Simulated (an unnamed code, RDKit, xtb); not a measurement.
# Isomers of C4H3ClF2O2, a sample narrowed down, part 2 of 2

Which of a sample of isomers of C4H3ClF2O2 is the most stable in the gas at 298.15 K, and what are its properties? The sample is small against all isomers, and the most stable one of this formula need not be in it.

xtb, the unnamed code and PySCF; isolated molecules. The steps go on from the part before.

## (10) c982c at MP2/def2-TZVPP

The input, input.yaml:

```yaml
crystal:
  periodic: [false, false, false]
  atoms:
    - symbol: C
      position_ang: [-1.993015, -1.454116, 0.388489]
    - symbol: C
      position_ang: [-1.912234, -0.012999, 0.756551]
    - symbol: C
      position_ang: [-0.849690, 0.617593, 1.297522]
    - symbol: C
      position_ang: [0.476423, 0.043519, 1.734574]
    - symbol: Cl
      position_ang: [1.558137, -0.182733, 0.306216]
    - symbol: F
      position_ang: [0.368328, -1.116755, 2.403101]
    - symbol: F
      position_ang: [1.076589, 0.933192, 2.568970]
    - symbol: O
      position_ang: [-1.071552, -2.245656, 0.335251]
    - symbol: O
      position_ang: [-3.275975, -1.781573, 0.074619]
    - symbol: H
      position_ang: [-3.250084, -2.732632, -0.168563]
    - symbol: H
      position_ang: [-2.811683, 0.581860, 0.535231]
    - symbol: H
      position_ang: [-0.906288, 1.704946, 1.465748]
basis:
  gaussian:
    orbitals: def2-TZVPP
total_charge: 0
correlation:
  method: mp2
  frozen_orbitals: {O: 1, Cl: 5, F: 1, C: 1, H: 0}
```

Run with:

```
dft run input.yaml --threads 4 --pin off --max-ram 7830MiB --events-out events.jsonl --progress --plain --runs-dir runs
```

Log:

```text
Warning: RAYON_NUM_THREADS=4 ignored (pool sized by the plan → 4); use --threads N
Functional definition: HF
  name "HF"
  exchange = exact_x
  correlation = 0
2112 factors; integrals over basis functions are off by at most 1.0e-3 eV
mean field evaluation 1: about -26157.0482 eV, gradient 5.8e1 eV
mean field evaluation 2: about -26157.5050 eV, gradient 5.9e1 eV
mean field evaluation 4: about -26164.3222 eV, gradient 5.7e0 eV
mean field evaluation 8: about -26164.4557 eV, gradient 7.3e-1 eV
mean field evaluation 16: about -26164.4586 eV, gradient 6.5e-6 eV
mean field -26164.45864277 eV, -961.5261202148 hartree, gradient 6.5e-6 eV, S^2 0.000000; 0 other end points of the search recorded, 0 dependent functions left out; unrestricted orbitals would lower it
13 core orbitals not correlated: weight in the atoms' cores, before any rotation towards them, 1.000 or more for the frozen orbitals, at most 0.000 for the correlated occupied ones
reference -26164.45864277 eV, -961.5261202148 hartree; 26, 26 occupied and 293, 293 virtual orbitals, 2112 factors
second order -48.38551643 eV of doubles, -0.00000000 eV of singles
Total energy: -26212.84415920 eV, -963.3042551465 hartree
```

Run time: 11 s. Hardware: 4 threads of Arm Neoverse V1, shared host; peak memory 1.2 GiB.

## (11) c696a at CCSD(T)/def2-SVP

The input, input.yaml:

```yaml
crystal:
  periodic: [false, false, false]
  atoms:
    - {symbol: C, position_ang: [-2.354897, -2.492981, 1.546366]}
    - {symbol: C, position_ang: [-1.693265, -1.801003, 0.609940]}
    - {symbol: C, position_ang: [-0.257898, 0.054591, 0.927498]}
    - {symbol: C, position_ang: [-0.324828, 1.594867, 0.902886]}
    - {symbol: Cl, position_ang: [-1.068947, -2.492552, -0.856602]}
    - {symbol: F, position_ang: [-1.179083, 2.017489, 1.878514]}
    - {symbol: F, position_ang: [0.907731, 2.091471, 1.138301]}
    - {symbol: O, position_ang: [-1.525056, -0.429939, 0.698655]}
    - {symbol: O, position_ang: [0.726828, -0.609184, 1.103124]}
    - {symbol: H, position_ang: [-2.536422, -3.567321, 1.423175]}
    - {symbol: H, position_ang: [-2.719420, -1.971979, 2.442004]}
    - {symbol: H, position_ang: [-0.697223, 1.963053, -0.082172]}
basis:
  gaussian: {orbitals: def2-SVP}
total_charge: 0
correlation: {method: ccsd_t, frozen_orbitals: {O: 1, Cl: 5, F: 1, C: 1, H: 0}}
```

Run with:

```
dft run input.yaml --threads 4 --pin off --max-ram 7830MiB --events-out events.jsonl --progress --plain --runs-dir runs
```

Log, cut to the lines that bear on the results:

```text
Warning: RAYON_NUM_THREADS=4 ignored (pool sized by the plan → 4); use --threads N
[... 2 set-up lines as earlier in the session ...]
[...]
1418 factors; integrals over basis functions are off by at most 1.6e-3 eV
[...]
mean field -26143.00760928 eV, -960.7378092742 hartree, gradient 2.5e-6 eV, S^2 0.000000; 0 other end points of the search recorded, 0 dependent functions left out; unrestricted orbitals would lower it
13 core orbitals not correlated: weight in the atoms' cores, before any rotation towards them, 1.000 or more for the frozen orbitals, at most 0.000 for the correlated occupied ones
reference -26143.00760928 eV, -960.7378092742 hartree; 26, 26 occupied and 106, 106 virtual orbitals, 1418 factors
second order -37.57314839 eV of doubles, -0.00000000 eV of singles
cycle   1  -37.54897176 eV  change    2.4e-2 eV  update   1.5e-1
[...]
cycle   9  -38.75281110 eV  change   -3.9e-5 eV  update   5.0e-5
perturbative correction -1.16942094 eV, -0.0429754268 hartree
Total energy: -26182.92984132 eV, -962.2049242414 hartree
```

It took 51 s on 4 threads of Arm Neoverse V1, shared host; peak memory 1.3 GiB.

For c982c, c696a the log finds that unrestricted Hartree-Fock orbitals lie lower, a sign to watch the closed-shell reference there.

## (12) Free energies and the winner

Energies in kcal/mol from c982c; G adds the thermal terms to the CCSD(T)/def2-SVP + MP2/def2-TZVPP - MP2/def2-SVP energy. The columns left of the relaxed level are at the tight-binding geometries.

```
label                SMILES     spin  GFN2-xTB  HF/STO-3G  r2SCAN-D4/def2-SVP  PBE-D3(BJ)/def2-SVP  HF/def2-SVP  MP2/def2-SVP  CCSD(T)/def2-SVP + MP2/def2-TZVPP - MP2/def2-SVP     G  share at equilibrium     T1
c982c  O=C(O)/C=C\C(F)(F)Cl  singlet       0.0        0.0                 0.0                  0.0          0.0           0.0                                               0.0   0.0               100.0 %  0.014
c696a    C=C(Cl)OC(=O)C(F)F  singlet       5.4        7.9                18.7                 17.6         14.7          17.8                                              16.0  15.0               < 0.1 %  0.014
c131c  CO/C(F)=C(\F)C(=O)Cl  singlet       7.6        3.1                20.7                 19.3         29.4          28.9                                              29.7  29.5               < 0.1 %  0.015
```

Lowest found: c982c, `O=C(O)/C=C\C(F)(F)Cl`, a singlet. Bond lengths: C1–C2 1.490 Å, C2–C3 1.349 Å, C3–C4 1.510 Å, C4–Cl5 1.806 Å, C4–F6 1.343 Å, C4–F7 1.359 Å, C1–O8 1.216 Å, C1–O9 1.361 Å, O9–H10 0.982 Å, C2–H11 1.101 Å, C3–H12 1.102 Å. Some angles: C1–C2–C3 126.5°, C2–C1–O8 126.8°, C2–C1–O9 109.9°, O8–C1–O9 123.2°, C2–C3–C4 129.1°, C3–C4–Cl5 110.2°, C3–C4–F6 113.7°, C3–C4–F7 108.5°, Cl5–C4–F6 109.5°, Cl5–C4–F7 107.6°.

```xyz
12

C    -1.9930   -1.4541    0.3885
C    -1.9122   -0.0130    0.7566
C    -0.8497    0.6176    1.2975
C     0.4764    0.0435    1.7346
Cl    1.5581   -0.1827    0.3062
F     0.3683   -1.1168    2.4031
F     1.0766    0.9332    2.5690
O    -1.0716   -2.2457    0.3353
O    -3.2760   -1.7816    0.0746
H    -3.2501   -2.7326   -0.1686
H    -2.8117    0.5819    0.5352
H    -0.9063    1.7049    1.4657
```

## (13) Outcome

The summary covers parts 1 to 2.

```
                                 quantity                                                                     value
                   lowest structure found                                             O=C(O)/C=C\C(F)(F)Cl, singlet
                            next finalist                    C=C(Cl)OC(=O)C(F)F, singlet, 15.0 kcal/mol higher in G
share at equilibrium, among the finalists                                                                   100.0 %
                                   funnel  15 starts, 14 minima at GFN2-xTB, 12 screening runs, 3 relaxed, 3 ranked
```

In words: The lowest structure found is `O=C(O)/C=C\C(F)(F)Cl`. The margin of 15.0 kcal/mol over the next finalist is beyond the usual error of the last level; it says nothing of structures that weren't ranked. GFN2-xTB, HF/STO-3G, r2SCAN-D4/def2-SVP, PBE-D3(BJ)/def2-SVP, HF/def2-SVP and MP2/def2-SVP already put its bonding pattern lowest among the structures in one piece. 4 minima inside the window were never screened. The search is not exhaustive (a finite list of starts, one conformer a finalist), so a lower isomer can't be ruled out. Only 5 drawn patterns were tried, so whole families of isomers are missing, and the result ranks this sample alone.
